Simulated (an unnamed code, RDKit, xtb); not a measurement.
# Isomers of C4H6AlF, a sample narrowed down, part 2 of 2

A sample of isomers of C4H6AlF is drawn. Aim: find which of them has the lowest free energy at 298.15 K, then its properties. The sample is small against all isomers, and the most stable one of this formula need not be in it.

xtb, the unnamed code and PySCF; isolated molecules. The steps go on from the part before.

## 7. The relaxed candidates

```
 label     spin  r2SCAN-D4/def2-SVP (kcal/mol)  B3LYP/def2-SVP, relaxed (kcal/mol)     time                                        note
 c462a  singlet                            0.0                                 0.0     22 s                                            
c129ar  singlet                           55.6                                57.6  4.6 min    rearranged to [CH3][AlH][CH][C][CH][F] ‡
 c129a  singlet                           68.0                                65.4     73 s  rearranged to [CH][C][CH]1[F][AlH]1[CH3] ‡
```

‡ marks the bonded skeleton alone, with all bonds drawn single: no Lewis structure was assigned that passes a check against the bond lengths.

c462a: Bond lengths: C1–C2 1.214 Å, C2–C3 1.452 Å, C3–Al5 1.976 Å, C4–Al5 1.944 Å, Al5–F6 1.675 Å, C1–H7 1.073 Å, C3–H8 1.106 Å, C3–H9 1.106 Å, C4–H10 1.104 Å, C4–H11 1.101 Å, C4–H12 1.104 Å. Some angles: C1–C2–C3 177.3°, C2–C3–Al5 112.9°, C3–Al5–C4 126.7°, C3–Al5–F6 113.9°, C4–Al5–F6 119.4°, C2–C1–H7 178.9°, C2–C3–H8 111.1°, C2–C3–H9 111.1°, Al5–C3–H8 107.9°, Al5–C3–H9 107.9°.

c129ar: Bond lengths: C1–C2 1.315 Å, C2–C3 1.315 Å, C1–Al5 1.966 Å, C4–Al5 1.960 Å, C3–F6 1.349 Å, C1–H7 1.103 Å, C3–H8 1.094 Å, Al5–H9 1.585 Å, C4–H10 1.102 Å, C4–H11 1.105 Å, C4–H12 1.105 Å. Some angles: C1–C2–C3 176.4°, C2–C1–Al5 119.6°, C2–C3–F6 122.9°, C1–Al5–C4 121.5°, C2–C1–H7 117.5°, Al5–C1–H7 122.8°, C2–C3–H8 123.8°, F6–C3–H8 113.3°, C1–Al5–H9 116.6°, C4–Al5–H9 121.8°.

c129a: Bond lengths: C1–C2 1.217 Å, C2–C3 1.416 Å, C3–Al5 2.003 Å, C4–Al5 1.954 Å, Al5–F6 1.912 Å, C1–H7 1.074 Å, C3–H8 1.098 Å, Al5–H9 1.583 Å, C4–H10 1.102 Å, C4–H11 1.105 Å, C4–H12 1.104 Å. Some angles: C1–C2–C3 176.4°, C2–C3–Al5 126.2°, C3–Al5–C4 119.3°, C3–Al5–F6 49.3°, C4–Al5–F6 112.7°, C2–C1–H7 179.7°, C2–C3–H8 114.4°, Al5–C3–H8 119.3°, C3–Al5–H9 114.7°, C4–Al5–H9 125.0°.

## 8. Vibrations and thermal terms

The lowest few in one piece go on as finalists. In this search the thermal terms come from GFN2-xTB at its own nearest minimum. The first, c462a:

Contents of start.xyz:

```xyz
12
c462a
C      0.179209     2.433427    -0.056495
C      0.012140     1.314822     0.385193
C     -0.247412    -0.025524     0.880875
C     -3.296010     0.159617    -0.836783
Al    -1.991856    -0.741069     0.288580
F     -2.316805    -2.285312     0.849341
H      0.343886     3.423610    -0.436167
H     -0.225757    -0.052859     1.986659
H      0.539301    -0.730948     0.553051
H     -2.850571     0.433253    -1.808892
H     -4.185776    -0.460774    -1.027055
H     -3.626598     1.104215    -0.371102
```

On the command line:

```
$ xtb start.xyz --gfn 2 --ohess tight
```

What it wrote, shortened:

```text
* xtb version 6.7.1
[...]
          :  # basis functions                  36          :
[...]
          :  # electrons                        32          :
[...]
          :  Hamiltonian                  GFN2-xTB          :
[...]
          :  net charge                          0          :
          :  unpaired electrons                  0          :
[...]
   *** convergence criteria satisfied after 14 iterations ***
[...]
   *** GEOMETRY OPTIMIZATION CONVERGED AFTER 9 ITERATIONS ***
[...]
   *** convergence criteria satisfied after 3 iterations ***
[...]
         ::                     SUMMARY                     ::
         :::::::::::::::::::::::::::::::::::::::::::::::::::::
         :: total energy             -17.413481615245 Eh    ::
         :: gradient norm              0.000263992475 Eh/a0 ::
         :: HOMO-LUMO gap              3.758236587085 eV    ::
         ::.................................................::
         :: SCC energy               -17.684594158628 Eh    ::
         :: -> isotropic ES            0.043109709299 Eh    ::
         :: -> anisotropic ES          0.001853994609 Eh    ::
         :: -> anisotropic XC          0.007198433970 Eh    ::
         :: -> dispersion             -0.005912556712 Eh    ::
         :: repulsion energy           0.271112543383 Eh    ::
         :: add. restraining           0.000000000000 Eh    ::
         :: total charge               0.000000000000 e     ::
         :::::::::::::::::::::::::::::::::::::::::::::::::::::
[...]
        16        2.0000           -0.3687658             -10.0346 (HOMO)
        17                         -0.2306531              -6.2764 (LUMO)
[...]
molecular dipole:
                 x           y           z       tot (Debye)
 q only:       -0.056       0.392      -0.217
   full:       -0.016       0.563      -0.277       1.596
molecular quadrupole (traceless):
[...]
          | TOTAL ENERGY              -17.413481615244 Eh   |
          | TOTAL ENTHALPY            -17.323036599148 Eh   |
          | TOTAL FREE ENERGY         -17.368180686118 Eh   |
          | GRADIENT NORM               0.000263982573 Eh/α |
[...]
```

## 9. Thermal terms of the finalists

As xtb prints them, at 298.15 K, with its own treatment of low modes:

```csv
label,SMILES,spin,lowest mode (cm⁻¹),zero-point (kcal/mol),G − E (kcal/mol)
c462a,C#C[CH2][Al]([CH3])[F],singlet,15i,50.2,28.4
c129ar,[CH3][AlH][CH][C][CH][F] ‡,singlet,53i,47.9,27.0
c129a,[CH][C][CH]1[F][AlH]1[CH3] ‡,singlet,39,46.7,24.9
```

‡ marks the bonded skeleton alone, with all bonds drawn single: no Lewis structure was assigned that passes a check against the bond lengths.

c462a, c129ar keep an imaginary mode, so the thermal terms were not taken at a true minimum.

## 10. The final energy

Each finalist gets a single point at CCSD(T)/def2-SVP + MP2/def2-TZVPP - MP2/def2-SVP.

c462a, CCSD(T)/def2-SVP:

Contents of input.yaml:

```yaml
crystal:
  periodic: [false, false, false]
  atoms:
    - {symbol: C, position_ang: [0.179209, 2.433427, -0.056495]}
    - {symbol: C, position_ang: [0.012140, 1.314822, 0.385193]}
    - {symbol: C, position_ang: [-0.247412, -0.025524, 0.880875]}
    - {symbol: C, position_ang: [-3.296010, 0.159617, -0.836783]}
    - {symbol: Al, position_ang: [-1.991856, -0.741069, 0.288580]}
    - {symbol: F, position_ang: [-2.316805, -2.285312, 0.849341]}
    - {symbol: H, position_ang: [0.343886, 3.423610, -0.436167]}
    - {symbol: H, position_ang: [-0.225757, -0.052859, 1.986659]}
    - {symbol: H, position_ang: [0.539301, -0.730948, 0.553051]}
    - {symbol: H, position_ang: [-2.850571, 0.433253, -1.808892]}
    - {symbol: H, position_ang: [-4.185776, -0.460774, -1.027055]}
    - {symbol: H, position_ang: [-3.626598, 1.104215, -0.371102]}
basis:
  gaussian: {orbitals: def2-SVP}
magnetization: {spin_polarized: false}
correlation: {method: ccsd_t, frozen_orbitals: {C: 1, Al: 5, F: 1, H: 0}}
```

On the command line:

```
$ dft run input.yaml --threads 2 --pin off --max-ram 5220MiB --events-out events.jsonl --progress --plain --runs-dir runs
```

What it wrote, shortened:

```text
Warning: RAYON_NUM_THREADS=2 ignored (pool sized by the plan → 2); use --threads N
Functional definition: HF
  name "HF"
[...]
1183 factors; integrals over basis functions are off by at most 1.3e-3 eV
[...]
mean field -13498.93423607 eV, -496.0766832694 hartree, gradient 1.7e-6 eV, S^2 0.000000; 0 other end points of the search recorded, 0 dependent functions left out
10 core orbitals not correlated: weight in the atoms' cores, before any rotation towards them, 1.000 or more for the frozen orbitals, at most 0.000 for the correlated occupied ones
reference -13498.93423607 eV, -496.0766832694 hartree; 16, 16 occupied and 92, 92 virtual orbitals, 1183 factors
second order -21.24084297 eV of doubles, -0.00000000 eV of singles
cycle   1  -21.76309643 eV  change   -5.2e-1 eV  update   1.1e-1
[...]
cycle   9  -22.47993467 eV  change   -1.9e-5 eV  update   2.5e-5
perturbative correction -0.69517538 eV, -0.0255472239 hartree
Total energy: -13522.10934612 eV, -496.9283528550 hartree
```

It took 14 s on 2 threads of Intel Xeon Platinum 8488C (Sapphire Rapids), shared host; peak memory 0.66 GiB.

## 11. c462a at MP2/def2-TZVPP

input.yaml: that of step 10 with these lines changed.

```diff
@@ -16,4 +16,6 @@
 basis:
-  gaussian: {orbitals: def2-SVP}
-magnetization: {spin_polarized: false}
-correlation: {method: ccsd_t, frozen_orbitals: {C: 1, Al: 5, F: 1, H: 0}}
+  gaussian:
+    orbitals: def2-TZVPP
+correlation:
+  method: mp2
+  frozen_orbitals: {C: 1, Al: 5, F: 1, H: 0}
```

On the command line:

```
$ dft run input.yaml --threads 2 --pin off --max-ram 5220MiB --events-out events.jsonl --progress --plain --runs-dir runs
```

What it wrote:

```text
Warning: RAYON_NUM_THREADS=2 ignored (pool sized by the plan → 2); use --threads N
Functional definition: HF
  name "HF"
  exchange = exact_x
  correlation = 0
1675 factors; integrals over basis functions are off by at most 1.1e-3 eV
mean field evaluation 1: about -13504.3933 eV, gradient 4.6e1 eV
mean field evaluation 2: about -13504.6554 eV, gradient 4.6e1 eV
mean field evaluation 4: about -13509.3540 eV, gradient 4.6e0 eV
mean field evaluation 8: about -13509.4329 eV, gradient 2.6e-1 eV
mean field -13509.43323954 eV, -496.4625145305 hartree, gradient 1.9e-6 eV, S^2 0.000000; 0 other end points of the search recorded, 0 dependent functions left out
10 core orbitals not correlated: weight in the atoms' cores, before any rotation towards them, 1.000 or more for the frozen orbitals, at most 0.000 for the correlated occupied ones
reference -13509.43323954 eV, -496.4625145305 hartree; 16, 16 occupied and 255, 255 virtual orbitals, 1675 factors
second order -26.57440598 eV of doubles, -0.00000000 eV of singles
Total energy: -13536.00764552 eV, -497.4391059374 hartree
```

Run time: 7.2 s. Hardware: 2 threads of Intel Xeon Platinum 8488C (Sapphire Rapids), shared host; peak memory 0.73 GiB.

## 12. c129ar at CCSD(T)/def2-SVP

Contents of input.yaml:

```yaml
basis:
  gaussian:
    orbitals: def2-SVP
crystal:
  periodic: [false, false, false]
  atoms:
    - {symbol: C, position_ang: [-1.190127, 1.281762, 0.651164]}
    - {symbol: C, position_ang: [-1.454888, 2.190759, 1.563695]}
    - {symbol: C, position_ang: [-1.688425, 3.156162, 2.424830]}
    - {symbol: C, position_ang: [0.728484, 0.269000, -1.999622]}
    - {symbol: Al, position_ang: [0.196435, 1.633298, -0.697228]}
    - {symbol: F, position_ang: [-1.032980, 3.266055, 3.599217]}
    - {symbol: H, position_ang: [-1.752241, 0.334274, 0.697783]}
    - {symbol: H, position_ang: [-2.436719, 3.939922, 2.272009]}
    - {symbol: H, position_ang: [0.856963, 3.074519, -0.678671]}
    - {symbol: H, position_ang: [0.175690, -0.679122, -1.898796]}
    - {symbol: H, position_ang: [0.583094, 0.635026, -3.032133]}
    - {symbol: H, position_ang: [1.805760, 0.040530, -1.907776]}
correlation:
  method: ccsd_t
  frozen_orbitals: {C: 1, Al: 5, F: 1, H: 0}
```

On the command line:

```
$ dft run input.yaml --threads 2 --pin off --max-ram 5220MiB --events-out events.jsonl --progress --plain --runs-dir runs
```

What it wrote, shortened:

```text
Warning: RAYON_NUM_THREADS=2 ignored (pool sized by the plan → 2); use --threads N
Functional definition: HF
  name "HF"
[...]
1184 factors; integrals over basis functions are off by at most 1.2e-3 eV
[...]
mean field -13496.18785085 eV, -495.9757554739 hartree, gradient 2.1e-6 eV, S^2 0.000000; 0 other end points of the search recorded, 0 dependent functions left out; unrestricted orbitals would lower it
10 core orbitals not correlated: weight in the atoms' cores, before any rotation towards them, 1.000 or more for the frozen orbitals, at most 0.000 for the correlated occupied ones
reference -13496.18785085 eV, -495.9757554739 hartree; 16, 16 occupied and 92, 92 virtual orbitals, 1184 factors
second order -20.98173917 eV of doubles, -0.00000000 eV of singles
cycle   1  -21.69785375 eV  change   -7.2e-1 eV  update   1.1e-1
[...]
cycle  10  -22.45000334 eV  change   -1.3e-5 eV  update   1.4e-5
perturbative correction -0.74165801 eV, -0.0272554292 hartree
Total energy: -13519.37951220 eV, -496.8280333087 hartree
```

Wall time 11 s (2 threads of Intel Xeon Platinum 8488C (Sapphire Rapids), shared host); peak memory 0.66 GiB.

For c129ar the log finds that unrestricted Hartree-Fock orbitals lie lower, a sign to watch the closed-shell reference there.

## 13. Putting it together

Energies in kcal/mol from c462a; G adds the thermal terms to the CCSD(T)/def2-SVP + MP2/def2-TZVPP - MP2/def2-SVP energy.

```csv
label,SMILES,spin,B3LYP/def2-SVP,HF/def2-SVP,MP2/def2-SVP,CCSD(T)/def2-SVP + MP2/def2-TZVPP - MP2/def2-SVP,G,share at equilibrium,T1
c462a,C#C[CH2][Al]([CH3])[F],singlet,0.0,0.0,0.0,0.0,0.0,100.0 %,0.013
c129ar,[CH3][AlH][CH][C][CH][F] ‡,singlet,57.6,63.3,69.3,65.5,64.1,< 0.1 %,0.012
c129a,[CH][C][CH]1[F][AlH]1[CH3] ‡,singlet,65.4,72.2,72.9,71.7,68.2,< 0.1 %,0.015
```

‡ marks the bonded skeleton alone, with all bonds drawn single: no Lewis structure was assigned that passes a check against the bond lengths.

Lowest found: c462a, `C#C[CH2][Al]([CH3])[F]`, a singlet. Bond lengths: C1–C2 1.214 Å, C2–C3 1.452 Å, C3–Al5 1.976 Å, C4–Al5 1.944 Å, Al5–F6 1.675 Å, C1–H7 1.073 Å, C3–H8 1.106 Å, C3–H9 1.106 Å, C4–H10 1.104 Å, C4–H11 1.101 Å, C4–H12 1.104 Å. Some angles: C1–C2–C3 177.3°, C2–C3–Al5 112.9°, C3–Al5–C4 126.7°, C3–Al5–F6 113.9°, C4–Al5–F6 119.4°, C2–C1–H7 178.9°, C2–C3–H8 111.1°, C2–C3–H9 111.1°, Al5–C3–H8 107.9°, Al5–C3–H9 107.9°.

```xyz
12

C     0.1792    2.4334   -0.0565
C     0.0121    1.3148    0.3852
C    -0.2474   -0.0255    0.8809
C    -3.2960    0.1596   -0.8368
Al   -1.9919   -0.7411    0.2886
F    -2.3168   -2.2853    0.8493
H     0.3439    3.4236   -0.4362
H    -0.2258   -0.0529    1.9867
H     0.5393   -0.7309    0.5531
H    -2.8506    0.4333   -1.8089
H    -4.1858   -0.4608   -1.0271
H    -3.6266    1.1042   -0.3711
```

## 14. What came out

What follows sums up all 2 parts.

```
                                 quantity                                                                              value
                   lowest structure found                                                    C#C[CH2][Al]([CH3])[F], singlet
                            next finalist                     [CH3][AlH][CH][C][CH][F] ‡, singlet, 64.1 kcal/mol higher in G
share at equilibrium, among the finalists                                                                            100.0 %
                                   funnel  11 starts, 8 minima at GFN2-xTB, 6 screening runs, 1 rescued, 3 relaxed, 3 ranked
```

**Reading.** The search ends on `C#C[CH2][Al]([CH3])[F]`. Among the finalists first place is clear (64.1 kcal/mol); structures outside the list aren't covered. B3LYP/def2-SVP, HF/def2-SVP and MP2/def2-SVP already put its bonding pattern lowest among the structures in one piece. The search is not exhaustive (a finite list of starts, one conformer a finalist), so a lower isomer can't be ruled out. Only 4 drawn patterns were tried, so whole families of isomers are missing, and the result ranks this sample alone. The lowest isomer need not be the one that is made and kept in a bottle, which depends on barriers.

‡ marks the bonded skeleton alone, with all bonds drawn single: no Lewis structure was assigned that passes a check against the bond lengths.
